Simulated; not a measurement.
# GaRuC4N4: one candidate of a structure search, part 2 of 3

Where does this trial cell of GaRuC4N4 go when cell and atoms are let free?

DFT PBE, scalar-relativistic, plane waves, PAW. Earlier steps stand in the parts before.

### 4 Final relaxation

The end of the coarse run is made exact in the group found at a tolerance of 0.06 Å and reduced to its primitive cell.

The input, input.yaml:

```yaml
crystal:
  lattice:
    - [5.959409169, 0.0, 0.0]
    - [0.0, 5.959409169, 0.0]
    - [0.0, 0.0, 5.959409169]
  atoms:
    - { symbol: Ga, position: [0.0, 0.0, 0.0] }
    - { symbol: Ru, position: [0.5, 0.5, 0.5], spin: 1.65 }
    - { symbol: C, position: [0.1898991375, 0.1898991375, 0.1898991375] }
    - { symbol: C, position: [0.1898991375, 0.8101008625, 0.8101008625] }
    - { symbol: C, position: [0.8101008625, 0.1898991375, 0.8101008625] }
    - { symbol: C, position: [0.8101008625, 0.8101008625, 0.1898991375] }
    - { symbol: "N", position: [0.3032444197, 0.3032444197, 0.3032444197] }
    - { symbol: "N", position: [0.3032444197, 0.6967555803, 0.6967555803] }
    - { symbol: "N", position: [0.6967555803, 0.3032444197, 0.6967555803] }
    - { symbol: "N", position: [0.6967555803, 0.6967555803, 0.3032444197] }
basis:
  ecutwfc: 420
kpoints:
  mp_grid: { grid: [6, 6, 6] }
hamiltonian:
  xc: pbe
scf:
  occupations: { method: gaussian, width: 0.02 }
output:
  forces: true
  stress: true
  eigenvalues: true
  populations: true
  write_density: true
  write_potential: true
  elf: true
  volumetric_format: npy
magnetization:
  spin_polarized: true
relax:
  adjacent_minimum: "off"
  f_tol: 0.01
  max_steps: 80
  cell: { stress_tol: 0.05 }
```

Started as:

```bash
dft run input.yaml --threads 1 --pin off --max-ram 2560MiB --backend cpu --events-out ev --progress --plain --runs-dir out
```

What it wrote:

```text
Warning: RAYON_NUM_THREADS=1 ignored (pool sized by the plan → 1); use --threads N
Engine: dft, x86_64-unknown-linux-gnu
Pseudopotentials: kind: paw
Pseudopotential: Ga, paw, valence charge 13, recommended cutoff 420 eV (normal), Ga.paw
Pseudopotential: Ru, paw, valence charge 16, recommended cutoff 420 eV (normal), Ru.paw
Pseudopotential: C, paw, valence charge 4, recommended cutoff 420 eV (normal), C.paw
Pseudopotential: N, paw, valence charge 5, recommended cutoff 420 eV (normal), N.paw
Functional definition: PBE
  parameter kappa = 0.804
  parameter beta = 0.06672455060314922
  exchange = pbe_x(kappa = kappa, mu = beta*pi^2/3)
  correlation = pbe_c(beta = beta)
Crystal: 10 atoms, lattice volume = 211.646 Å³
Basis set: ecut = 420 eV, 4139 PW (Γ), exchange–correlation on 80×80×80 points (8 copies of the dense FFT grid, shifted against one another)
Bands: 44, of which v1, the nominal top of the filled ones, is band 33 counted from 1 (32 counted from 0)
Symmetry: 24 space group operations
Space group: P-43m (ITA 215), of the structure as read, at distance tolerance 6.0e-5 Å
Magnetic group: BNS 215.70 (UNI 1572), of the structure as read, at distance tolerance 6.0e-5 Å
k-points: 20 of 216 (time reversal used)
Non-local potential: Ga, projectors of the file, l = 0: 2, l = 1: 2, l = 2: 3, l = 3: 1
Non-local potential: Ru, projectors of the file, l = 0: 3, l = 1: 2, l = 2: 2, l = 3: 1
Non-local potential: C, projectors of the file, l = 0: 2, l = 1: 2, l = 2: 1
Non-local potential: N, projectors of the file, l = 0: 2, l = 1: 2, l = 2: 1
PAW form: soft (Blöchl's): semilocal exchange-correlation on the pseudo side does not see the compensation charge
PAW one-centre angular grid: Ga, 590 points (default); XC on 64 Gauss nodes
PAW one-centre angular grid: Ru, 590 points (default); XC on 64 Gauss nodes
PAW one-centre angular grid: C, 110 points (default); XC on 64 Gauss nodes
PAW one-centre angular grid: N, 110 points (default); XC on 64 Gauss nodes
Initial density: superposition of atomic densities (chi_scale 0.1, normalization cell, long waves kept (reshape's long-wave potential 0.14 eV rms))
Starting moments: Σ|m| = 1.65 μB on 1 of 10 sites
Initial wavefunctions: pseudopotential atomic-orbital guess
Functional: x = pbe(κ = 0.804, μ = 0.2195149727645171), c = pbe(β = 0.06672455060314922)
SCF iter   1: F=—  HF=-12200.186126 eV  |F-HF|=—  |Δ(HF+E_count)|=         —  Δρ=4.88e-2 (↑4.54e-2 ↓4.88e-2)  dr2=1.51e1  dr2_m=4.01e-1  M=2.976 μB ∫|m|=2.976 μB  β_m=0.30  ethr=3.10e-3  ⟨swp⟩=6.5  Hψ=7484  notcnv=0
Mixer restart at iter 1: flushing history
preconditioner: auto → Resta (q_TF=auto, 2.241 Å⁻¹)  ε∞=3.1  [insulator: Δε(μ)=0.075 eV  Ē_g=13.172 eV  σ=0.020 eV  W_gap=0.66  n_scr=32 (ndim 8)  ℏωp=19.3 eV  f_vac=0.217  D(μ)=1.32/eV (n_scr^D=6)  ε∞_Penn≈3.1]
spin=Collinear: Resta preconditioning applied to the charge; magnetization (m = ρ↑ − ρ↓) channel mixes plain (no charge-response kernel on spin).
SCF iter   2: F=—  HF=-12197.319390 eV  |F-HF|=—  |Δ(HF+E_count)|=    2.87e0  Δρ=3.18e-2 (↑2.96e-2 ↓3.18e-2)  dr2=5.15e0  dr2_m=2.82e-1  M=3.000 μB ∫|m|=3.001 μB  β_m=0.50  ethr=3.10e-3  ⟨swp⟩=2.5  Hψ=3594  notcnv=0  defer=116
SCF iter   3: F=—  HF=-12195.766198 eV  |F-HF|=—  |Δ(HF+E_count)|=    1.55e0  Δρ=1.05e-2 (↑9.90e-3 ↓1.05e-2)  dr2=8.64e-1  dr2_m=1.67e-2  M=3.000 μB ∫|m|=3.013 μB  β_m=0.49  ethr=3.10e-3  ⟨swp⟩=2.5  Hψ=3573  notcnv=0  defer=150
SCF iter   4: F=—  HF=-12195.605235 eV  |F-HF|=—  |Δ(HF+E_count)|=   1.61e-1  Δρ=3.78e-3 (↑2.92e-3 ↓3.78e-3)  dr2=1.09e-1  dr2_m=3.70e-3  M=3.000 μB ∫|m|=3.021 μB  β_m=0.56  ethr=1.33e-3  ⟨swp⟩=2.2  Hψ=2665  notcnv=0  defer=150
SCF iter   5: F=—  HF=-12195.600324 eV  |F-HF|=—  |Δ(HF+E_count)|=         —  Δρ=1.81e-3 (↑1.81e-3 ↓1.29e-3)  dr2=1.98e-2  dr2_m=1.01e-3  M=3.000 μB ∫|m|=3.030 μB  β_m=0.56  ethr=1.67e-4  ⟨swp⟩=2.1  Hψ=3532  notcnv=0  defer=154
Mixer restart at iter 5: flushing history
SCF iter   6: F=—  HF=-12195.601784 eV  |F-HF|=—  |Δ(HF+E_count)|=   1.46e-3  Δρ=8.68e-4 (↑5.75e-4 ↓8.68e-4)  dr2=6.18e-3  dr2_m=2.55e-4  M=3.000 μB ∫|m|=3.033 μB  β_m=0.65  ethr=3.04e-5  ⟨swp⟩=2.0  Hψ=2764  notcnv=0  defer=154
SCF iter   7: F=—  HF=-12195.604040 eV  |F-HF|=—  |Δ(HF+E_count)|=   2.26e-3  Δρ=4.81e-4 (↑4.81e-4 ↓3.60e-4)  dr2=1.85e-3  dr2_m=7.59e-5  M=3.000 μB ∫|m|=3.036 μB  β_m=0.83  ethr=9.50e-6  ⟨swp⟩=2.5  Hψ=3063  notcnv=0  defer=154
SCF iter   8: F=—  HF=-12195.605226 eV  |F-HF|=—  |Δ(HF+E_count)|=   1.19e-3  Δρ=7.92e-5 (↑7.92e-5 ↓5.88e-5)  dr2=3.54e-5  dr2_m=2.77e-6  M=3.000 μB ∫|m|=3.039 μB  β_m=0.91  ethr=2.85e-6  ⟨swp⟩=2.0  Hψ=2838  notcnv=0  defer=154
SCF iter   9: F=—  HF=-12195.605473 eV  |F-HF|=—  |Δ(HF+E_count)|=   2.47e-4  Δρ=5.66e-5 (↑5.66e-5 ↓4.53e-5)  dr2=2.74e-5  dr2_m=3.72e-7  M=3.000 μB ∫|m|=3.040 μB  β_m=0.75  ethr=5.45e-8  ⟨swp⟩=2.0  Hψ=3023  notcnv=0  defer=154
SCF iter  10: F=—  HF=-12195.605471 eV  |F-HF|=—  |Δ(HF+E_count)|=   2.52e-6  Δρ=1.15e-5 (↑1.15e-5 ↓6.97e-6)  dr2=3.92e-7  dr2_m=4.62e-8  M=3.000 μB ∫|m|=3.040 μB  β_m=0.77  ethr=4.22e-8  ⟨swp⟩=2.0  Hψ=2740  notcnv=0  defer=154
SCF iter  11: F=—  HF=-12195.605472 eV  |F-HF|=—  |Δ(HF+E_count)|=   9.75e-7  Δρ=4.46e-6 (↑4.46e-6 ↓2.98e-6)  dr2=9.04e-8  dr2_m=6.41e-9  M=3.000 μB ∫|m|=3.040 μB  β_m=0.82  ethr=6.03e-10  ⟨swp⟩=2.0  Hψ=2988  notcnv=0  defer=154
SCF iter  12: F=—  HF=-12195.605472 eV  |F-HF|=—  |Δ(HF+E_count)|=   1.01e-7  Δρ=1.87e-6 (↑1.53e-6 ↓1.87e-6)  dr2=2.00e-8  dr2_m=1.03e-9  M=3.000 μB ∫|m|=3.040 μB  β_m=0.69  ethr=1.39e-10  ⟨swp⟩=2.0  Hψ=2820  notcnv=0  defer=154
SCF iter  13: F=-12195.605472 eV  HF=-12195.605472 eV  |F-HF|=6.23e-9  |Δ(HF+E_count)|=   2.54e-9  Δρ=1.07e-6 (↑1.07e-6 ↓5.66e-7)  dr2=9.55e-9  dr2_m=4.37e-10  M=3.000 μB ∫|m|=3.040 μB  ethr=3.07e-11  ⟨swp⟩=13.6  Hψ=12471  notcnv=0
SCF 1 converged in 13 iterations: F = -12195.605472 eV  dr2 = 9.55e-9
relax step   1: F+E_penalty+E_count = -12195.60547169 eV  Δ(F+E_penalty+E_count) = +0.000e0 eV  max|allowed force component| = 2.879e-2 eV/Å  Δτ_max = 0.0000 Å  P = +0.387 GPa  Ω = 211.646 Å³  (13 SCF iters, dr2 threshold 1.00e-7 eV, accepted)
[... 17 lines left out ...]
relax step   2: F+E_penalty+E_count = -12195.60556501 eV  Δ(F+E_penalty+E_count) = -9.332e-5 eV  max|allowed force component| = 2.690e-2 eV/Å  Δτ_max = 0.0009 Å  P = +0.139 GPa  Ω = 212.590 Å³  energy of the carried Pulay correction = -1.710e-3 eV  (9 SCF iters, dr2 threshold 3.74e-7 eV, accepted)
[... 14 lines left out ...]
relax step   3: F+E_penalty+E_count = -12195.60470547 eV  Δ(F+E_penalty+E_count) = +8.595e-4 eV  max|allowed force component| = 3.990e-3 eV/Å  Δτ_max = 0.0016 Å  P = -0.004 GPa  Ω = 213.330 Å³  energy of the carried Pulay correction = -3.045e-3 eV  (9 SCF iters, dr2 threshold 4.85e-8 eV, accepted)
[... 14 lines left out ...]
relax step   4: F+E_penalty+E_count = -12195.60741331 eV  Δ(F+E_penalty+E_count) = -2.708e-3 eV  max|allowed force component| = 4.065e-3 eV/Å  Δτ_max = 0.0000 Å  P = +0.018 GPa  Ω = 213.330 Å³  stress off target by 1.79e-2 GPa  SCF on the basis re-selected at this cell (its energy is not comparable with the rows above)  (9 SCF iters)
basis re-selected at this cell: Δ(F+E_penalty+E_count) = -2.708e-3 eV, ΔP = +0.022 GPa vs the last step (what re-selecting the basis moved, of the pressure what is left beyond the Pulay correction that the steps carried, after the strain that the cell walked since its last selection, with what the two solves' SCF thresholds leave and, on support functions, any second-order correction that the steps lacked; it is no measure of the basis error at this ecutwfc). This SCF's stress stands 1.79e-2 GPa from its target on what of the cell is left free (relax.cell.stress_tol is 5.00e-2 GPa) and its largest allowed force component is 4.07e-3 eV/Å (relax.f_tol is 1.00e-2 eV/Å): within both
SCF converged after 9 iterations
Magnetization: 3.0000 μB (34.0000 up, 31.0000 down)
Absolute magnetization: 3.0415 μB (∫|ρ↑−ρ↓|, with the PAW one-centre terms)
Spin contamination: 0.0124 ħ² per cell (⟨S²⟩ above its minimum at these occupations)
Per-site moments (μB) at R_I (Å): [(0.0037236864039461755, 0.8108983738665307), (1.5231078624310184, 0.8410033938946242), (0.031102688324675654, 0.4826444538136343), (0.031102688324675647, 0.4826444538136345), (0.031102688324675595, 0.4826444538136345), (0.031102688324675665, 0.4826444538136345), (0.008441045659432822, 0.4826444538136343), (0.008441045659432824, 0.4826444538136345), (0.008441045659432786, 0.4826444538136345), (0.008441045659432838, 0.4826444538136345)]
Free energy (F): -12195.607413 eV
Harris-Foulkes:  -12195.607413 eV  (|F-HF|=5.64e-11)
Internal energy: -12195.607413 eV  (E = F + TS)
E sigma→0 (E₀):  -12195.607413 eV
Fermi energy:    2.278537 eV
--- Per-component energies (eV) ---
  E_band       = -769.638505
  E_kinetic    = 1482.716993
  E_local      = -8125.903271  (includes V_loc(G=0)·N_el)
  E_nonlocal   = 1076.592782
  E_hartree    = 3178.102039
  E_xc         = -674.022041
  E_vxc        = -815.467534  (∫ρ·V_xc dr)
  E_paw        = -6360.975090  (= ΣΔE_a)
  E_vpaw       = -743.781900  (= ΣTr[D̂ρ^β])
  E_aug_tail   = 0.000240  (compensation charges beyond the density's cutoff)
  E_ewald      = -2772.119066
  E_smearing   = -0.000000  (= −TS)
  E_closure    = -0.000000  (closes the sum)
  Σ components = -12195.607413   (vs F -12195.607413, Δ=0.00e0)
--- Forces (eV/Å), atoms counted from 1 ---
  atom   1  Ga    -0.00000000     0.00000000     0.00000000
  atom   2  Ru    -0.00000000    -0.00000000     0.00000000
  atom   3  C      0.00353585     0.00353585     0.00353585
  atom   4  C      0.00353585    -0.00353585    -0.00353585
  atom   5  C     -0.00353585     0.00353585    -0.00353585
  atom   6  C     -0.00353585    -0.00353585     0.00353585
  atom   7  N     -0.00406530    -0.00406530    -0.00406530
  atom   8  N     -0.00406530     0.00406530     0.00406530
  atom   9  N      0.00406530    -0.00406530     0.00406530
  atom  10  N      0.00406530     0.00406530    -0.00406530
  max |Σ_I F_I| component: 1.11e-16 eV/Å
--- Stress (GPa, compression-positive) ---
        0.017947      -0.000000       0.000000
       -0.000000       0.017947       0.000000
        0.000000       0.000000       0.017947
  P = ⅓ Tr σ = 0.0179 GPa (0.179 kbar)
--- Band table (eV; the first three rows and the last of 40) ---
  k-point 0 ↑: bands = ["-70.9880", "-41.0668", "-41.0668", "-41.0668", "-16.6148", "-16.5082", "-16.5082", "-16.5082", "-13.6827", "-13.6827", "-13.6827", "-13.5146", "-13.5146", "-8.5128", "-6.2133", "-6.2133", "-6.2133", "-5.6412", "-3.8121", "-3.8121", "-3.8121", "-3.3393", "-3.3393", "-2.5081", "-2.5081", "-2.5081", "-2.4713", "-2.4713", "-2.4713", "0.7820", "0.7820", "1.4126", "1.4126", "1.4126", "4.8271", "4.8271", "4.8271", "5.3142", "5.5112", "5.5112", "6.2611", "6.2611", "6.2611", "7.9962"]
[... 3 lines left out ...]
--- Relaxed structure (3 steps of the walk, 3 accepted, 1 SCFs on fresh bases) ---
  F+E_penalty+E_count = -12195.60741331 eV   max|allowed force component| = 4.065e-3 eV/Å   (the final SCF, on the basis selected at the relaxed cell)
  cell:  # Å, volume = 213.3305 Å³
    - [5.975179809085591, 0.0, -4.012354050806738e-36]
    - [-3.209883240645393e-35, 5.975179809085591, -6.82100188637146e-35]
    - [-2.1666711874356403e-34, -1.1836444449879886e-34, 5.975179809085591]
  atoms:
    - { symbol: Ga, position: [7.277246060736137e-21, 1.273518060628828e-20, 3.6386230303680724e-21] }
    - { symbol: Ru, position: [0.5, 0.5, 0.5] }
    - { symbol: C, position: [0.18994631403865314, 0.18994631403865314, 0.18994631403865314] }
    - { symbol: C, position: [0.18994631403865314, 0.810053685961347, 0.810053685961347] }
    - { symbol: C, position: [0.810053685961347, 0.18994631403865314, 0.810053685961347] }
    - { symbol: C, position: [0.810053685961347, 0.810053685961347, 0.18994631403865314] }
    - { symbol: N, position: [0.30300183116340224, 0.30300183116340224, 0.30300183116340224] }
    - { symbol: N, position: [0.30300183116340224, 0.6969981688365977, 0.6969981688365977] }
    - { symbol: N, position: [0.6969981688365977, 0.30300183116340224, 0.6969981688365977] }
    - { symbol: N, position: [0.6969981688365977, 0.6969981688365977, 0.30300183116340224] }
--- Löwdin populations: 10 sites ---
  site symbol       q [e]    m [muB]
     0     Ga     12.4607     0.0302
     1     Ru     15.1684     2.1838
     2      C      4.0255     0.1009
     3      C      4.0255     0.1009
     4      C      4.0255     0.1009
     5      C      4.0255     0.1009
     6      N      5.1774     0.0646
     7      N      5.1774     0.0646
     8      N      5.1774     0.0646
     9      N      5.1774     0.0646
  spilling = 0.008601 (of n_electrons = 65.000000)
```

Run time: 63 s. Hardware: 1 thread of AMD EPYC 9R45 (Zen 5), shared host; peak memory 0.69 GiB.

Step by step:

| step | energy from step 1 (eV/cell) | largest force component (eV/Å) | pressure (GPa) | volume (Å³) |
| --- | --- | --- | --- | --- |
| 1 | 0.0000 | 0.0288 | 0.39 | 211.65 |
| 2 | -0.0001 | 0.0269 | 0.14 | 212.59 |
| 3 | 0.0008 | 0.0040 | 0.00 | 213.33 |
| 4 | -0.0019 | 0.0041 | 0.02 | 213.33 |

Step 1 is the start. Step 4 repeats the geometry before it on a plane-wave basis chosen anew for that cell, so its energy need not be comparable with the rows above.

|  | before | after | change |
| --- | --- | --- | --- |
| a (Å) | 5.959 | 5.975 | +0.3 % |
| b (Å) | 5.959 | 5.975 | +0.3 % |
| c (Å) | 5.959 | 5.975 | +0.3 % |
| volume (Å³/atom) | 21.16 | 21.33 | +0.8 % |
| shortest distance (Å) | 1.170 | 1.170 | 0.0 % |
| space group (0.01 Å) | P-43m | P-43m | same |

The run keeps the 24 symmetry operations of the start, so it could not have lowered the symmetry.

By site:

| atom | moment in the atom's sphere (μB) | Löwdin electrons |
| --- | --- | --- |
| Ga1 | 0.00 | 12.46 |
| Ru2 | 1.52 | 15.17 |
| C3 | 0.03 | 4.03 |
| C4 | 0.03 | 4.03 |
| C5 | 0.03 | 4.03 |
| C6 | 0.03 | 4.03 |
| N7 | 0.01 | 5.18 |
| N8 | 0.01 | 5.18 |
| N9 | 0.01 | 5.18 |
| N10 | 0.01 | 5.18 |

The Löwdin counts miss 0.56 of the 65 electrons, which the atomic orbitals do not span, so they are no charges.

Density in a lattice plane of the grid's cell (edges 5.98 and 5.98 Å, at 0.190 of the third edge), which holds C.

Ten even steps from ' ' (0.00 e/Å³) to '@' (2.16 e/Å³):
```
                                    ..::::::....
..                              ..::--++++==--..
                              ..::==**##%%**==::
                              ..--**@@%%##**==..
                            ..::++%%@@@@##==::..
                            ..--++####**==::..  
                            ..::--====--::..    
                              ..........        
                                                
                                                
                                                
          ..........                            
      ..::--====--::..                          
    ..::==**####++--..                          
  ..::==##@@@@%%++::..                          
  ..==**##%%@@**--..                            
  ::==**%%##**==::..                            
....--==++++--::..                              
  ....::::::..                                  
    ....                                  ....  
```
Columns run along the first of these edges and rows up along the second, over one cell in 24 and 20 even steps from the bottom left corner. Atoms in the plane (fractional): C at (0.19, 0.19), C at (0.81, 0.81).

ELF in the same plane.

Values, 12 rows by 12 columns:
```
0.37 0.15 0.15 0.12 0.03 0.00 0.02 0.28 0.58 0.73 0.86 0.83
0.69 0.15 0.03 0.01 0.00 0.01 0.13 0.47 0.73 0.41 0.22 0.86
0.61 0.12 0.01 0.00 0.00 0.03 0.24 0.60 0.80 0.74 0.41 0.73
0.32 0.03 0.00 0.00 0.02 0.05 0.24 0.64 0.74 0.80 0.73 0.58
0.05 0.00 0.01 0.03 0.05 0.06 0.12 0.43 0.64 0.60 0.47 0.28
0.00 0.02 0.13 0.24 0.24 0.12 0.09 0.12 0.24 0.24 0.13 0.02
0.05 0.28 0.47 0.60 0.64 0.43 0.12 0.06 0.05 0.03 0.01 0.00
0.32 0.58 0.73 0.80 0.74 0.64 0.24 0.05 0.02 0.00 0.00 0.03
0.61 0.73 0.41 0.74 0.80 0.60 0.24 0.03 0.00 0.00 0.01 0.12
0.69 0.86 0.22 0.41 0.73 0.47 0.13 0.01 0.00 0.01 0.03 0.15
0.37 0.83 0.86 0.73 0.58 0.28 0.02 0.00 0.03 0.12 0.15 0.15
0.19 0.37 0.69 0.61 0.32 0.05 0.00 0.05 0.32 0.61 0.69 0.37
```
Columns run along the first of these edges and rows up along the second, over one cell in 12 and 12 even steps from the bottom left corner. Atoms in the plane (fractional): C at (0.19, 0.19), C at (0.81, 0.81).

Both are smooth fields of the valence electrons: close to the nuclei they are not physical.

Spin density (up less down) in a lattice plane of the grid's cell (edges 5.98 and 5.98 Å, at 0.190 of the third edge), which holds C.

Ten even steps from ' ' (0.00 e/Å³) to '@' (0.07 e/Å³):
```
                                ....::::::....  
                              ....--==++--::....
..                            ..::==%%@@**==::..
..                              ..==%%@@@@##==::
..                                --++%%@@**--::
..              ..........          ::--==--::..
              ..............          ........  
              ..............                    
              ..........      ....              
                ......      ......              
                ....      ..........            
                      ..............            
    ........          ..............            
....::--==--::          ..........              
..::--**@@%%++--                                
..::==##@@@@%%==..                              
....::==**@@%%==::..                            
  ....::--++==--....                            
    ....::::::....                              
        ........                  ........      
```
Columns run along the first of these edges and rows up along the second, over one cell in 24 and 20 even steps from the bottom left corner. Atoms in the plane (fractional): C at (0.19, 0.19), C at (0.81, 0.81).

Maxima of ELF outside the ion cores: 0.93 on the C–Ga line, 0.7 Å from C; 0.93 in the shell around C, 0.6 Å from C; 0.89 in the shell around N, 0.6 Å from N.

### 5 A run with other settings

Edit input.yaml of step 4 so:

```diff
@@ -23,12 +23,7 @@
 scf:
-  occupations: { method: gaussian, width: 0.02 }
+  occupations: { method: tetrahedron_uncorrected }
 output:
   forces: true
+  eigenvalues: true
   stress: true
-  eigenvalues: true
-  populations: true
-  write_density: true
-  write_potential: true
-  elf: true
-  volumetric_format: npy
 magnetization:
@@ -40 +35,2 @@
   cell: { stress_tol: 0.05 }
+total_charge: 1
```

Started as:

```bash
dft run input.yaml --threads 1 --pin off --max-ram 2560MiB --backend cpu --events-out ev --progress --plain --runs-dir out
```

What it wrote, cut to the lines that bear on the results:

```text
Warning: relax: with tetrahedron occupations the Hellmann–Feynman forces and the energy need not agree along the walk (scf.occupations.method in the input reference, under Limitations); prefer a smearing scheme for the relaxation and re-run the relaxed geometry with tetrahedron [...]
Warning: RAYON_NUM_THREADS=1 ignored (pool sized by the plan → 1); use --threads N
[...]
Pseudopotentials: kind: paw
Pseudopotential: Ga, paw, valence charge 13, recommended cutoff 420 eV (normal), Ga.paw
Pseudopotential: Ru, paw, valence charge 16, recommended cutoff 420 eV (normal), Ru.paw
[...]
    - { symbol: C, position: [0.19275524946709557, 0.19275524946709557, 0.19275524946709557] }
    - { symbol: C, position: [0.19275524946709557, 0.8072447505329046, 0.8072447505329046] }
    - { symbol: C, position: [0.8072447505329046, 0.19275524946709557, 0.8072447505329046] }
    - { symbol: C, position: [0.8072447505329046, 0.8072447505329046, 0.19275524946709557] }
    - { symbol: N, position: [0.30637228402108047, 0.30637228402108047, 0.30637228402108047] }
    - { symbol: N, position: [0.30637228402108047, 0.6936277159789195, 0.6936277159789195] }
    - { symbol: N, position: [0.6936277159789195, 0.30637228402108047, 0.6936277159789195] }
    - { symbol: N, position: [0.6936277159789195, 0.6936277159789195, 0.30637228402108047] }
```

Wall time 64 s (1 thread of AMD EPYC 9R45 (Zen 5), shared host); peak memory 0.66 GiB.

[end of part 2 of 3]
